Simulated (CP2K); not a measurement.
# B2O3 (boron oxide) at GFN2-xTB

What is the energy change on altering one bond length of B2O3 (boron oxide) at GFN2-xTB? The job is set up through an ASE script.

The calculation is run with CP2K 2026.2.

1 further run of the same task is left out (set aside as unsound or not needed).

**1. The structure to begin with**

The species is B2O3 (5 atoms), meant as a singlet with charge 0. As SMILES, `O=BOB=O`. The coordinates come from a GFN2-xTB relaxation.

Bond lengths: O1–B2 1.195 Å, B2–O3 1.286 Å, O3–B4 1.286 Å, B4–O5 1.195 Å. Angles: O1–B2–O3 179.8°, B2–O3–B4 179.9°, O3–B4–O5 179.6°.

**2. Energy and forces at GFN2-xTB**

File calc.py:

```python
import numpy as np
from ase import Atoms
from ase.calculators.cp2k import CP2K

atoms = Atoms(['O', 'B', 'O', 'B', 'O'],
              positions=[(-0.951530, 0.213240, -2.280750),
                         (-0.493950, 0.113000, -1.181890),
                         (-0.000100, 0.000590, 0.000160),
                         (0.493420, -0.108740, 1.182470),
                         (0.952160, -0.218090, 2.280010)])
atoms.set_cell([9.9, 8.4, 12.6])
atoms.center()
inp = """
&FORCE_EVAL
 METHOD Quickstep
 &DFT
  &QS
   METHOD XTB
   EPS_DEFAULT 1.0E-10
   &XTB
    GFN_TYPE TBLITE
    &TBLITE
     METHOD GFN2
    &END TBLITE
    CHECK_ATOMIC_CHARGES F
   &END XTB
  &END QS
  &POISSON
   PERIODIC NONE
   POISSON_SOLVER ANALYTIC
  &END POISSON
  &SCF
   SCF_GUESS ATOMIC
   EPS_SCF 1.0E-07
   MAX_SCF 150
   ADDED_MOS 4
   &DIAGONALIZATION
    ALGORITHM STANDARD
   &END DIAGONALIZATION
   &MIXING
    METHOD DIRECT_P_MIXING
    ALPHA 0.4
   &END MIXING
   &SMEAR ON
    METHOD FERMI_DIRAC
    ELECTRONIC_TEMPERATURE [K] 300
   &END SMEAR
  &END SCF
  &PRINT
   &MOMENTS
    PERIODIC F
    REFERENCE COM
    MAX_MOMENT 1
   &END MOMENTS
   &MO ON
    ENERGIES T
    OCCUPATION_NUMBERS T
    NDIGITS 6
    &EACH
     QS_SCF 0
    &END EACH
    ADD_LAST NUMERIC
   &END MO
   &HIRSHFELD OFF
   &END HIRSHFELD
  &END PRINT
 &END DFT
 &SUBSYS
 &END SUBSYS
&END FORCE_EVAL
"""
calculator = CP2K(command="cp2k.psmp -s", label="calc", inp=inp, basis_set=None, basis_set_file=None, potential_file=None, pseudo_potential=None, xc=None, cutoff=None, max_scf=None, charge=None, uks=False,
            force_eval_method=None, print_level="LOW", poisson_solver=None, stress_tensor=False)
atoms.calc = calculator
e = atoms.get_potential_energy()
f = atoms.get_forces()
print(f"energy = {e:.6f} eV")
print("forces (eV/angstrom):")
for s, v in zip(atoms.get_chemical_symbols(), f):
    print(f"{s:2s} {v[0]:10.5f} {v[1]:10.5f} {v[2]:10.5f}")
```

On the command line:

```bash
$ OMP_NUM_THREADS=1 python calc.py
```

Standard output:

```text
energy = -404.392116 eV
forces (eV/angstrom):
O    -0.00616    0.00676   -0.00929
B     0.00378   -0.01005   -0.00093
O    -0.00447    0.01434   -0.00489
B     0.00346   -0.02179    0.00505
O     0.00338    0.01073    0.01007
```

calc.out:

```text
CP2K| version string:                                       CP2K version 2026.2
 CP2K| Input file name                                                  calc.inp

[... 79 lines left out ...]
  Step     Update method      Time    Convergence         Total energy    Change
[... 22 lines left out ...]
  Repulsive potential energy:                                   0.15588203816344
[... 2 lines left out ...]
  Non-self consistent dispersion energy:                       -0.00000077484372
[... 4 lines left out ...]
  Total energy:                                               -14.86113745864251
[... 3 lines left out ...]
 TB_DIPOLE| Ref. Point [Bohr]       9.35362373       7.94083241      11.90589215
[... 2 lines left out ...]
 TB_DIPOLE| Derivative [a.u.]       0.00000000       0.00000000       0.00000000
[... 39 lines left out ...]
 -------------------------------------------------------------------------------
```

Wall time 1.2 s (1 thread of Arm Neoverse N1, shared host); peak memory 0.14 GiB.

**3. The distorted shape, same level**

File calc.py:

```python
import numpy as np
from ase import Atoms
from ase.calculators.cp2k import CP2K

atoms = Atoms(['O', 'B', 'O', 'B', 'O'],
              positions=[(-1.247847, 0.280688, -2.989997),
                         (-0.790267, 0.180448, -1.891137),
                         (-0.000100, 0.000590, 0.000160),
                         (0.493420, -0.108740, 1.182470),
                         (0.952160, -0.218090, 2.280010)])
atoms.set_cell([10.2, 8.5, 13.3])
atoms.center()
inp = """
&FORCE_EVAL
    METHOD Quickstep
    &DFT
        # Quickstep
        &QS
            METHOD XTB
            EPS_DEFAULT 1.0E-10
            &XTB
                GFN_TYPE TBLITE
                &TBLITE
                    METHOD GFN2
                &END TBLITE
                CHECK_ATOMIC_CHARGES F
            &END XTB
        &END QS
        &POISSON
            PERIODIC NONE
            POISSON_SOLVER ANALYTIC
        &END POISSON
        &SCF
            SCF_GUESS ATOMIC
            EPS_SCF 1.0E-07
            MAX_SCF 150
            ADDED_MOS 4
            &DIAGONALIZATION
                ALGORITHM STANDARD
            &END DIAGONALIZATION
            &MIXING
                METHOD DIRECT_P_MIXING
                ALPHA 0.4
            &END MIXING
            &SMEAR ON
                METHOD FERMI_DIRAC
                ELECTRONIC_TEMPERATURE [K] 300
            &END SMEAR
        &END SCF
        &PRINT
            &MOMENTS
                PERIODIC F
                REFERENCE COM
                MAX_MOMENT 1
            &END MOMENTS
            &MO ON
                ENERGIES T
                OCCUPATION_NUMBERS T
                NDIGITS 6
                &EACH
                    QS_SCF 0
                &END EACH
                ADD_LAST NUMERIC
            &END MO
            &HIRSHFELD OFF
            &END HIRSHFELD
        &END PRINT
    &END DFT
    # atoms, cell and kinds
    &SUBSYS
    &END SUBSYS
&END FORCE_EVAL
"""
calc = CP2K(command="cp2k.psmp -s", label="qs", inp=inp, basis_set=None, basis_set_file=None, potential_file=None, pseudo_potential=None, xc=None, cutoff=None, max_scf=None, charge=None, uks=False,
            force_eval_method=None, print_level="LOW", poisson_solver=None, stress_tensor=False)
atoms.calc = calc
print("E / eV:", round(atoms.get_potential_energy(), 6))
forces = atoms.get_forces()
print(np.array2string(forces, precision=5, suppress_small=True))
print("largest force / (eV/A): %.4f" % np.linalg.norm(forces, axis=1).max())
```

On the command line:

```bash
$ OMP_NUM_THREADS=1 python calc.py
```

Standard output:

```text
E / eV: -400.439907
[[ 0.88338 -0.19226  2.12365]
 [ 1.04862 -0.24202  2.50137]
 [-1.38167  0.30995 -3.30899]
 [-0.81655  0.17968 -1.95383]
 [ 0.26622 -0.05535  0.6378 ]]
largest force / (eV/A): 3.5992
```

qs.out:

```text
CP2K| version string:                                       CP2K version 2026.2
 CP2K| Input file name                                                    qs.inp

[... 79 lines left out ...]
  Step     Update method      Time    Convergence         Total energy    Change
[... 30 lines left out ...]
  Repulsive potential energy:                                   0.13103591854426
[... 2 lines left out ...]
  Non-self consistent dispersion energy:                       -0.00000210953976
[... 4 lines left out ...]
  Total energy:                                               -14.71589644973471
[... 3 lines left out ...]
 TB_DIPOLE| Ref. Point [Bohr]       9.70142455       8.02067314      12.72130130
[... 2 lines left out ...]
 TB_DIPOLE| Derivative [a.u.]       0.00000000       0.00000000       0.00000000
[... 39 lines left out ...]
 -------------------------------------------------------------------------------
```

It took 1.2 s on 1 thread of Arm Neoverse N1, shared host; peak memory 0.14 GiB.

**4. Summary of results**

At GFN2-xTB:

| quantity | value |
| --- | --- |
| first shape: total energy | -14.86114 Eh |
| first shape: dipole moment (from atomic charges alone) | 0.02 D |
| first shape: HOMO energy | -13.44 eV |
| first shape: LUMO energy | -5.48 eV |
| first shape: HOMO–LUMO gap | 7.96 eV |
| distorted shape: total energy | -14.71590 Eh |
| distorted shape: dipole moment (from atomic charges alone) | 3.88 D |
| distorted shape: HOMO energy | -12.30 eV |
| distorted shape: LUMO energy | -10.32 eV |
| distorted shape: HOMO–LUMO gap | 1.98 eV |
| energy change with the B2–O3 bond stretched from 1.286 to 2.058 Å | 3.952 eV |

With the B2–O3 bond stretched from 1.286 to 2.058 Å the energy rises by 3.95 eV (381 kJ/mol). The dipole (distorted shape) comes from point charges on the atoms alone, without atomic dipoles, so it is partial.
